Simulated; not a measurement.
# BaTlPb: the cost of one run

Method: DFT PBE, scalar-relativistic, plane waves, PAW.

1 further run of the same task is left out (set aside as unsound or not needed).

## 1. The structure to begin with

The structure is hexagonal, space group P-6m2 (No. 187). Conventional cell: a = 4.318 Å, b = 4.318 Å, c = 5.167 Å, α = 90.00°, β = 90.00°, γ = 120.00°. Around Ba (site symmetry -6m2) lie 6 Al at 3.59 Å and 6 Si at 3.59 Å. Around Al (site symmetry -6m2) lie 3 Si at 2.49 Å. Si (site symmetry -6m2) is surrounded by 3 Al at 2.49 Å and 6 Ba at 3.59 Å.

Coordinates:

```cif
data_structure
_symmetry_space_group_name_H-M 'P 1'
_symmetry_Int_Tables_number 1
_cell_length_a 4.3185
_cell_length_b 4.3185
_cell_length_c 5.1672
_cell_angle_alpha 90.000
_cell_angle_beta 90.000
_cell_angle_gamma 120.000
_cell_volume 83.45
loop_
_atom_site_label
_atom_site_type_symbol
_atom_site_fract_x
_atom_site_fract_y
_atom_site_fract_z
_atom_site_occupancy
Ba1 Ba 0.00000 0.00000 0.00000 1
Al1 Al 0.66667 0.33333 0.50000 1
Si1 Si 0.33333 0.66667 0.50000 1
```

It goes back to an entry of the Materials Project, which need not be the stable form.

This cell was relaxed beforehand with the same method: volume 27.82 Å³/atom, gap on the mesh none (metal).

## 2. Al → Tl, Si → Pb: the starting cell

BaTlPb starts from the relaxed positions of BaAlSi, with all lengths scaled by 1.089, a guess from tabulated radii.

## 3. Quick check of gap, pressure and forces (BaTlPb)

The input, input.yaml:

```yaml
crystal:
  lattice:
    - [4.7047563271, 0.0, 0.0]
    - [-2.3523781636, 4.0744384979, 0.0]
    - [0.0, 0.0, 5.6293572388]
  atoms:
    - { symbol: Ba, position: [0.0, 0.0, 0.0] }
    - { symbol: Tl, position: [0.6666666667, 0.3333333333, 0.5] }
    - { symbol: Pb, position: [0.3333333333, 0.6666666667, 0.5] }
basis:
  ecutwfc: 420
kpoints:
  mp_grid: { grid: [6, 6, 4] }
hamiltonian:
  xc: pbe
scf:
  occupations: { method: gaussian, width: 0.1 }
output:
  forces: true
  stress: true
  eigenvalues: true
```

**Question.** How long does this run take on 1 thread of an x86-64 CPU, shared host, and how much memory does it need?

About 3.4 s, with a peak of 0.4 GiB.
